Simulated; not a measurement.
# AlTl2InB4Sb4P4: random occupations of a lattice, part 2 of 4

The task, for AlTl2InB4Sb4P4: see how the arrangement of the elements on one lattice changes energy, volume and gap.

DFT PBE, scalar-relativistic, plane waves, PAW.

## (3) The log goes on: elements placed on the zinc blende lattice at random

Output, continued:

```text
relax step  25: F+E_penalty+E_count = -58604.70427269 eV  Δ(F+E_penalty+E_count) = -2.741e-2 eV  max|allowed force component| = 1.151e-1 eV/Å  Δτ_max = 0.2000 Å  P = +0.042 GPa  Ω = 357.805 Å³  energy of the carried Pulay correction = -1.792e-2 eV  (6 SCF iters, dr2 threshold 1.60e-6 eV, accepted)
relax step  26: F+E_penalty+E_count = -58604.67089654 eV  Δ(F+E_penalty+E_count) = +3.338e-2 eV  max|allowed force component| = 3.265e-1 eV/Å  Δτ_max = 0.1216 Å  P = -0.149 GPa  Ω = 360.210 Å³  energy of the carried Pulay correction = -1.889e-2 eV  (7 SCF iters, dr2 threshold 8.28e-7 eV, rejected (line search))
relax step  27: F+E_penalty+E_count = -58604.71868080 eV  Δ(F+E_penalty+E_count) = -1.441e-2 eV  max|allowed force component| = 6.896e-2 eV/Å  Δτ_max = 0.0592 Å  P = -0.049 GPa  Ω = 358.238 Å³  energy of the carried Pulay correction = -1.810e-2 eV  (8 SCF iters, accepted)
relax step  28: F+E_penalty+E_count = -58604.73410061 eV  Δ(F+E_penalty+E_count) = -1.542e-2 eV  max|allowed force component| = 6.579e-2 eV/Å  Δτ_max = 0.0975 Å  P = -0.001 GPa  Ω = 357.738 Å³  energy of the carried Pulay correction = -1.789e-2 eV  (7 SCF iters, dr2 threshold 2.97e-7 eV, accepted)
relax step  29: F+E_penalty+E_count = -58604.75584603 eV  Δ(F+E_penalty+E_count) = -2.175e-2 eV  max|allowed force component| = 7.338e-2 eV/Å  Δτ_max = 0.1463 Å  P = -0.056 GPa  Ω = 357.601 Å³  energy of the carried Pulay correction = -1.784e-2 eV  (7 SCF iters, dr2 threshold 2.71e-7 eV, accepted)
relax step  30: F+E_penalty+E_count = -58604.78669300 eV  Δ(F+E_penalty+E_count) = -3.085e-2 eV  max|allowed force component| = 9.748e-2 eV/Å  Δτ_max = 0.1950 Å  P = -0.023 GPa  Ω = 356.908 Å³  energy of the carried Pulay correction = -1.756e-2 eV  (7 SCF iters, dr2 threshold 3.37e-7 eV, accepted)
relax step  31: F+E_penalty+E_count = -58604.81248218 eV  Δ(F+E_penalty+E_count) = -2.579e-2 eV  max|allowed force component| = 1.126e-1 eV/Å  Δτ_max = 0.1950 Å  P = -0.015 GPa  Ω = 356.373 Å³  energy of the carried Pulay correction = -1.734e-2 eV  (7 SCF iters, dr2 threshold 5.94e-7 eV, accepted)
relax step  32: F+E_penalty+E_count = -58604.81965435 eV  Δ(F+E_penalty+E_count) = -7.172e-3 eV  max|allowed force component| = 1.324e-1 eV/Å  Δτ_max = 0.2000 Å  P = -0.219 GPa  Ω = 358.533 Å³  energy of the carried Pulay correction = -1.821e-2 eV  (7 SCF iters, dr2 threshold 7.92e-7 eV, accepted)
relax step  33: F+E_penalty+E_count = -58604.77593443 eV  Δ(F+E_penalty+E_count) = +4.372e-2 eV  max|allowed force component| = 3.038e-1 eV/Å  Δτ_max = 0.1926 Å  P = -0.227 GPa  Ω = 358.442 Å³  energy of the carried Pulay correction = -1.818e-2 eV  (7 SCF iters, dr2 threshold 1.09e-6 eV, rejected (line search))
relax step  34: F+E_penalty+E_count = -58604.82995952 eV  Δ(F+E_penalty+E_count) = -1.031e-2 eV  max|allowed force component| = 6.442e-2 eV/Å  Δτ_max = 0.0269 Å  P = -0.113 GPa  Ω = 357.886 Å³  energy of the carried Pulay correction = -1.795e-2 eV  (9 SCF iters, accepted)
relax step  35: F+E_penalty+E_count = -58604.83443202 eV  Δ(F+E_penalty+E_count) = -4.472e-3 eV  max|allowed force component| = 3.757e-2 eV/Å  Δτ_max = 0.0372 Å  P = +0.006 GPa  Ω = 356.787 Å³  energy of the carried Pulay correction = -1.751e-2 eV  (6 SCF iters, dr2 threshold 2.59e-7 eV, accepted)
relax step  36: F+E_penalty+E_count = -58605.10971704 eV  Δ(F+E_penalty+E_count) = -2.753e-1 eV  max|allowed force component| = 4.877e-2 eV/Å  Δτ_max = 0.0000 Å  P = +0.998 GPa  Ω = 356.787 Å³  stress off target by 2.71e0 GPa  SCF on the basis re-selected at this cell (its energy is not comparable with the rows above)  (7 SCF iters)
relax step  37: F+E_penalty+E_count = -58605.23567221 eV  Δ(F+E_penalty+E_count) = -1.260e-1 eV  max|allowed force component| = 7.319e-2 eV/Å  Δτ_max = 0.0518 Å  P = +0.258 GPa  Ω = 364.796 Å³  energy of the carried Pulay correction = -2.888e-3 eV  (7 SCF iters, dr2 threshold 1.60e-6 eV, accepted)
relax step  38: F+E_penalty+E_count = -58605.30661550 eV  Δ(F+E_penalty+E_count) = -7.094e-2 eV  max|allowed force component| = 1.980e-1 eV/Å  Δτ_max = 0.1205 Å  P = +0.342 GPa  Ω = 370.920 Å³  energy of the carried Pulay correction = -5.301e-3 eV  (8 SCF iters, dr2 threshold 1.60e-6 eV, accepted)
relax step  39: F+E_penalty+E_count = -58605.33183951 eV  Δ(F+E_penalty+E_count) = -2.522e-2 eV  max|allowed force component| = 7.773e-2 eV/Å  Δτ_max = 0.0605 Å  P = +0.099 GPa  Ω = 374.919 Å³  energy of the carried Pulay correction = -7.104e-3 eV  (6 SCF iters, dr2 threshold 1.60e-6 eV, accepted)
relax step  40: F+E_penalty+E_count = -58605.34162814 eV  Δ(F+E_penalty+E_count) = -9.789e-3 eV  max|allowed force component| = 4.061e-2 eV/Å  Δτ_max = 0.0607 Å  P = -0.081 GPa  Ω = 378.693 Å³  energy of the carried Pulay correction = -8.907e-3 eV  (7 SCF iters, dr2 threshold 3.78e-7 eV, accepted)
relax step  41: F+E_penalty+E_count = -58605.34441584 eV  Δ(F+E_penalty+E_count) = -2.788e-3 eV  max|allowed force component| = 3.006e-2 eV/Å  Δτ_max = 0.0466 Å  P = -0.020 GPa  Ω = 379.720 Å³  energy of the carried Pulay correction = -9.401e-3 eV  (7 SCF iters, dr2 threshold 1.03e-7 eV, accepted)
Basis set: ecut = 420 eV, 7371 PW (Γ), exchange–correlation on 100×100×128 points (8 copies of the dense FFT grid, shifted against one another)
iter 1 solved again at ethr=1.31e-6 eV; its pass at ethr=3.10e-3 eV (dr2=1.76e-3 eV) is discarded
SCF iter   1: F=—  HF=-58605.361436 eV  |F-HF|=—  |Δ(HF+E_count)|=         —  Δρ=1.66e-4  dr2=1.31e-5  ethr=1.31e-6  ⟨swp⟩=4.0  Hψ=2377  notcnv=0
preconditioner: auto → LDOS  [insulator: Δε(μ)=0.255 eV  Ē_g=10.193 eV  σ=0.100 eV  W_gap=0.93  n_scr=80 (ndim 8)  ℏωp=18.5 eV  f_vac=0.061  D(μ)=1.18/eV (n_scr^D=2)  ε∞_Penn≈4.3  β→1.0]
SCF iter   2: F=—  HF=-58605.361589 eV  |F-HF|=—  |Δ(HF+E_count)|=   1.54e-4  Δρ=2.52e-5  dr2=4.62e-6  ethr=9.75e-9  ⟨swp⟩=3.2  Hψ=650  notcnv=0
SCF iter   3: F=—  HF=-58605.361510 eV  |F-HF|=—  |Δ(HF+E_count)|=   7.93e-5  Δρ=1.38e-5  dr2=2.42e-6  ethr=3.45e-9  ⟨swp⟩=2.0  Hψ=522  notcnv=0
SCF iter   4: F=—  HF=-58605.361509 eV  |F-HF|=—  |Δ(HF+E_count)|=   3.88e-7  Δρ=6.38e-6  dr2=2.34e-7  ethr=1.81e-9  ⟨swp⟩=2.0  Hψ=401  notcnv=0
SCF iter   5: F=—  HF=-58605.361509 eV  |F-HF|=—  |Δ(HF+E_count)|=   6.61e-8  Δρ=1.49e-6  dr2=1.63e-8  ethr=1.75e-10  ⟨swp⟩=2.0  Hψ=523  notcnv=0
SCF iter   6: F=-58605.361509 eV  HF=-58605.361509 eV  |F-HF|=5.68e-10  |Δ(HF+E_count)|=   3.78e-9  Δρ=3.23e-7  dr2=6.76e-10  ethr=4.30e-12  ⟨swp⟩=9.8  Hψ=1507  notcnv=0
SCF 42 converged in 6 iterations: F = -58605.361509 eV  dr2 = 6.76e-10
relax step  42: F+E_penalty+E_count = -58605.36150936 eV  Δ(F+E_penalty+E_count) = -1.709e-2 eV  max|allowed force component| = 3.003e-2 eV/Å  Δτ_max = 0.0000 Å  P = +0.001 GPa  Ω = 379.720 Å³  stress off target by 9.07e-2 GPa  SCF on the basis re-selected at this cell (its energy is not comparable with the rows above)  (6 SCF iters)
basis re-selected at this cell: Δ(F+E_penalty+E_count) = -1.709e-2 eV, ΔP = +0.020 GPa vs the last step (what re-selecting the basis moved, of the pressure what is left beyond the Pulay correction that the steps carried, after the strain that the cell walked since its last selection, with what the two solves' SCF thresholds leave and, on support functions, any second-order correction that the steps lacked; it is no measure of the basis error at this ecutwfc). The dense FFT grid was sized anew with the basis: this SCF ran on 50×50×64 points, the steps before it on 50×50×60, so part of this shift can come from that change (see relax.cell in the input reference). This SCF's stress stands 9.07e-2 GPa from its target on what of the cell is left free (relax.cell.stress_tol is 3.00e-1 GPa) and its largest allowed force component is 3.00e-2 eV/Å (relax.f_tol is 4.00e-2 eV/Å): within both
SCF converged after 6 iterations
Free energy (F): -58605.361509 eV
Harris-Foulkes:  -58605.361509 eV  (|F-HF|=5.68e-10)
Internal energy: -58605.355612 eV  (E = F + TS)
E sigma→0 (E₀):  -58605.358560 eV
Entropy (-TS):   -0.005898 eV (-0.369 meV/atom)
Fermi energy:    7.119236 eV
--- Per-component energies (eV) ---
  E_band       = -887.705481
  E_kinetic    = 2222.382273
  E_local      = -11821.238419  (includes V_loc(G=0)·N_el)
  E_nonlocal   = 2647.021535
  E_hartree    = 5061.863000
  E_xc         = -1639.413609
  E_vxc        = -1185.739047  (∫ρ·V_xc dr)
  E_paw        = -45844.931604  (= ΣΔE_a)
  E_vpaw       = -2873.858604  (= ΣTr[D̂ρ^β])
  E_aug_tail   = 0.000087  (compensation charges beyond the density's cutoff)
  E_ewald      = -9231.038875
  E_smearing   = -0.005898  (= −TS)
  E_closure    = 0.000000  (closes the sum)
  Σ components = -58605.361509   (vs F -58605.361509, Δ=0.00e0)
--- Forces (eV/Å), atoms counted from 1 ---
  atom   1  B     -0.02172444     0.00538897     0.00409595
  atom   2  B     -0.02077826    -0.01872687     0.01436520
  atom   3  B      0.01351909    -0.02316670     0.00589532
  atom   4  B     -0.00424382    -0.00422048     0.01440614
  atom   5  Al     0.00888149    -0.01901979    -0.01540390
  atom   6  P     -0.00622012     0.01959981     0.00340808
  atom   7  P      0.01451216    -0.02628373    -0.00106106
  atom   8  P     -0.01660096     0.00563148    -0.01908427
  atom   9  P      0.00319456     0.01143182    -0.01042286
  atom  10  In     0.00327236     0.03002545    -0.00029365
  atom  11  Sb    -0.00401748     0.00941894    -0.00051715
  atom  12  Sb    -0.00571063     0.02349580     0.01028234
  atom  13  Sb     0.01039463    -0.02493782     0.01839116
  atom  14  Sb    -0.00178389     0.00246502    -0.01415656
  atom  15  Tl     0.01461626     0.00605810    -0.00922651
  atom  16  Tl     0.01268950     0.00283855    -0.00066962
  max |Σ_I F_I| component: 8.60e-6 eV/Å
--- Stress (GPa, compression-positive) ---
        0.025416       0.014205       0.051632
        0.014207      -0.061784       0.029363
        0.051632       0.029363       0.038867
  P = ⅓ Tr σ = 0.0008 GPa (0.008 kbar)
--- Band table (eV) ---
  k-point 0: bands = ["-21.8046", "-21.7693", "-21.6934", "-21.6813", "-21.6690", "-21.6351", "-21.6250", "-21.6062", "-21.5996", "-21.5777", "-21.2857", "-21.2831", "-21.2512", "-21.2405", "-21.2328", "-21.0419", "-21.0338", "-21.0095", "-20.9991", "-20.9867", "-7.4579", "-7.4500", "-7.3900", "-7.3505", "-7.3206", "-5.8674", "-4.6666", "-4.5358", "-4.2635", "-4.2281", "-4.2006", "-4.1910", "-4.1475", "-4.1226", "-4.1025", "-4.0952", "-4.0666", "-4.0262", "-3.3354", "-2.9978", "-2.2730", "-2.0516", "-1.4401", "-0.0915", "0.1806", "0.5675", "1.0847", "1.3888", "1.4905", "2.1332", "2.7732", "3.1353", "3.5560", "3.5879", "3.9929", "4.1475", "4.3697", "4.7569", "4.8692", "5.2575", "5.3770", "5.7981", "5.9438", "6.1524", "6.3203", "6.5786", "6.8651", "7.3255", "8.1345", "8.3877", "8.7763", "9.0294", "9.1872", "9.6222", "9.9825", "10.1759", "10.3001", "10.4736", "10.7157", "11.0666", "11.1287", "11.2320", "11.5004"]
  k-point 1: bands = ["-21.8046", "-21.7693", "-21.6934", "-21.6813", "-21.6690", "-21.6351", "-21.6250", "-21.6062", "-21.5996", "-21.5777", "-21.2857", "-21.2831", "-21.2512", "-21.2405", "-21.2328", "-21.0419", "-21.0338", "-21.0095", "-20.9991", "-20.9867", "-7.4581", "-7.4502", "-7.3900", "-7.3505", "-7.3207", "-5.8415", "-4.7202", "-4.5274", "-4.2678", "-4.2298", "-4.2096", "-4.1965", "-4.1481", "-4.1218", "-4.1027", "-4.0895", "-4.0792", "-4.0291", "-3.3525", "-2.9786", "-2.2454", "-2.0075", "-1.4624", "-0.0125", "0.3315", "0.6295", "1.1365", "1.3797", "1.5291", "2.0692", "2.2596", "3.1630", "3.2521", "3.4959", "3.6619", "4.1946", "4.3794", "4.7814", "5.0702", "5.2037", "5.4530", "5.8336", "6.1961", "6.3848", "6.4899", "6.7469", "7.2477", "7.7250", "8.0530", "8.5147", "8.8029", "9.0643", "9.2271", "9.5885", "9.8345", "9.9918", "10.1664", "10.4747", "10.6131", "10.8510", "10.9701", "11.1117", "11.3037"]
  k-point 2: bands = ["-21.8046", "-21.7693", "-21.6934", "-21.6813", "-21.6690", "-21.6351", "-21.6250", "-21.6062", "-21.5996", "-21.5777", "-21.2857", "-21.2831", "-21.2512", "-21.2405", "-21.2328", "-21.0419", "-21.0338", "-21.0095", "-20.9991", "-20.9867", "-7.4593", "-7.4498", "-7.3885", "-7.3506", "-7.3208", "-5.7161", "-4.7233", "-4.5913", "-4.2612", "-4.2463", "-4.2105", "-4.2010", "-4.1693", "-4.1292", "-4.1033", "-4.0977", "-4.0783", "-4.0116", "-3.3932", "-3.1458", "-2.5711", "-1.7900", "-1.6124", "0.1888", "0.4933", "0.8750", "1.1042", "1.4051", "1.9716", "2.3649", "2.7360", "3.1172", "3.4085", "3.7335", "3.9420", "4.0979", "4.1983", "4.5057", "4.7620", "4.9303", "5.0604", "5.4447", "5.5627", "5.9425", "6.2220", "6.5178", "6.7719", "6.9926", "7.9246", "8.4451", "8.6811", "9.1741", "9.5205", "9.8315", "10.0881", "10.1997", "10.5528", "10.7612", "10.9439", "11.0519", "11.4260", "11.5239", "11.8843"]
  k-point 3: bands = ["-21.8046", "-21.7693", "-21.6934", "-21.6813", "-21.6690", "-21.6351", "-21.6250", "-21.6062", "-21.5996", "-21.5777", "-21.2857", "-21.2831", "-21.2512", "-21.2405", "-21.2328", "-21.0419", "-21.0338", "-21.0095", "-20.9991", "-20.9867", "-7.4590", "-7.4498", "-7.3884", "-7.3506", "-7.3208", "-5.7235", "-4.6831", "-4.6173", "-4.2680", "-4.2545", "-4.2062", "-4.1911", "-4.1498", "-4.1270", "-4.1033", "-4.0920", "-4.0665", "-4.0421", "-3.3854", "-3.1634", "-2.6204", "-1.8104", "-1.5668", "0.2920", "0.4018", "0.8576", "1.3734", "1.5064", "1.7874", "2.3170", "2.6856", "2.9740", "3.4555", "3.7250", "3.8301", "4.0270", "4.1440", "4.3702", "4.6310", "4.8584", "5.0012", "5.5233", "5.8475", "6.0815", "6.4256", "6.6959", "6.8766", "7.3433", "7.9954", "8.3333", "8.6312", "9.0150", "9.5410", "9.7063", "9.8719", "10.1036", "10.4379", "10.7134", "10.9561", "11.0911", "11.2386", "11.4379", "11.7989"]
--- Relaxed structure (40 steps of the walk, 37 accepted, 2 SCFs on fresh bases) ---
  F+E_penalty+E_count = -58605.36150936 eV   max|allowed force component| = 3.003e-2 eV/Å   (the final SCF, on the basis selected at the relaxed cell)
  cell:  # Å, volume = 379.7201 Å³
    - [-5.364838637500047, 4.855575344726263, -0.24952422887272097]
    - [-5.322330116424315, -0.20701570779698908, 4.887101126174189]
    - [1.6205819139422024, 6.226633029795744, 6.300667332319403]
  atoms:
    - { symbol: B, position: [0.6326125627349717, 1.0317572490200306, 0.7935003384321604] }
    - { symbol: B, position: [-0.02993701037726515, 0.999343916037688, 0.5360662273182188] }
    - { symbol: B, position: [0.490875521600847, 1.0115134134907224, 0.5077707514064083] }
    - { symbol: B, position: [0.503210189324655, 0.4613786885139715, 0.5162713325082124] }
    - { symbol: Al, position: [-0.028227940982166244, 0.4883567079335588, 0.5483062748266285] }
    - { symbol: P, position: [0.8231206737112489, 0.32241692761501795, 0.46250192807598056] }
    - { symbol: P, position: [0.9344587296370287, 0.8715820259117595, 0.7683606131964245] }
    - { symbol: P, position: [0.3522020546557532, 0.3328877083710721, 0.46304707907291737] }
    - { symbol: P, position: [0.483220620029183, 0.9163170746573353, 0.7396966928741253] }
    - { symbol: In, position: [0.08388080557820732, 1.0268718514786936, 0.901259134268148] }
    - { symbol: Sb, position: [0.8444749547026418, 0.8973976879246164, 0.3840765953207798] }
    - { symbol: Sb, position: [0.34009676814123424, 0.8545949307924907, 0.41948286964316267] }
    - { symbol: Sb, position: [0.7431678153734301, 0.5088867368351566, 0.8554219516313806] }
    - { symbol: Sb, position: [0.4451074304186562, 0.38695648896180157, 0.8003733318768926] }
    - { symbol: Tl, position: [0.0834955233713569, 0.26201413249092376, 1.144394222972636] }
    - { symbol: Tl, position: [0.31038637798021484, 0.6068672945651616, 0.15754884237592598] }
```

Wall time 5 min (4 threads of Intel Xeon Platinum 8488C (Sapphire Rapids), shared host); peak memory 1 GiB.

The steps of the relaxation, one in 2:

```
step  energy from step 1 (eV/cell)  largest force component (eV/Å)  pressure (GPa)  volume (Å³)
   1                        0.0000                         10.4575           21.16       316.13
   3                      -10.0123                          1.1384            2.72       341.45
   5                      -11.1088                          0.4093            0.47       353.11
   7                      -11.7220                          0.4462           -0.62       359.41
   9                      -12.4953                          0.4661            0.02       357.82
  11                      -12.9564                          0.5303            0.20       356.66
  13                      -13.0893                          0.1166            0.02       357.23
  15                      -13.1005                          0.0478           -0.02       357.52
  17                      -13.1225                          0.1439           -0.15       358.19
 19x                      -13.0969                          0.2052            0.37       356.64
  21                      -13.1443                          0.0926           -0.06       358.93
  23                      -13.1792                          0.1148            0.04       358.35
  25                      -13.2111                          0.1151            0.04       357.80
  27                      -13.2255                          0.0690           -0.05       358.24
  29                      -13.2627                          0.0734           -0.06       357.60
  31                      -13.3193                          0.1126           -0.01       356.37
 33x                      -13.2828                          0.3038           -0.23       358.44
  35                      -13.3413                          0.0376            0.01       356.79
  37                      -13.7425                          0.0732            0.26       364.80
  39                      -13.8387                          0.0777            0.10       374.92
  41                      -13.8512                          0.0301           -0.02       379.72
  42                      -13.8683                          0.0300            0.00       379.72
```

Step 1 is the start. Steps 36, 42 repeat the geometry before on a plane-wave basis chosen anew for that cell, so the energy can jump there without any move; the table keeps such jumps. 3 steps were tried and not accepted (19, 26, 33; marked x where the table lists them).

| input's cell | before | after | change |
| --- | --- | --- | --- |
| a (Å) | 7.646 | 7.240 | -5.3 % |
| b (Å) | 7.646 | 7.229 | -5.5 % |
| c (Å) | 7.646 | 9.005 | +17.8 % |
| α (°) | 60.00 | 71.29 | +11.29° |
| β (°) | 60.00 | 72.17 | +12.17° |
| γ (°) | 60.00 | 59.80 | -0.20° |
| volume (Å³/atom) | 19.76 | 23.73 | +20.1 % |

The largest move, 1.79 Å, apart from the change of the cell, is shared by several atoms, B1 among them.

(Continued in part 3 of 4.)
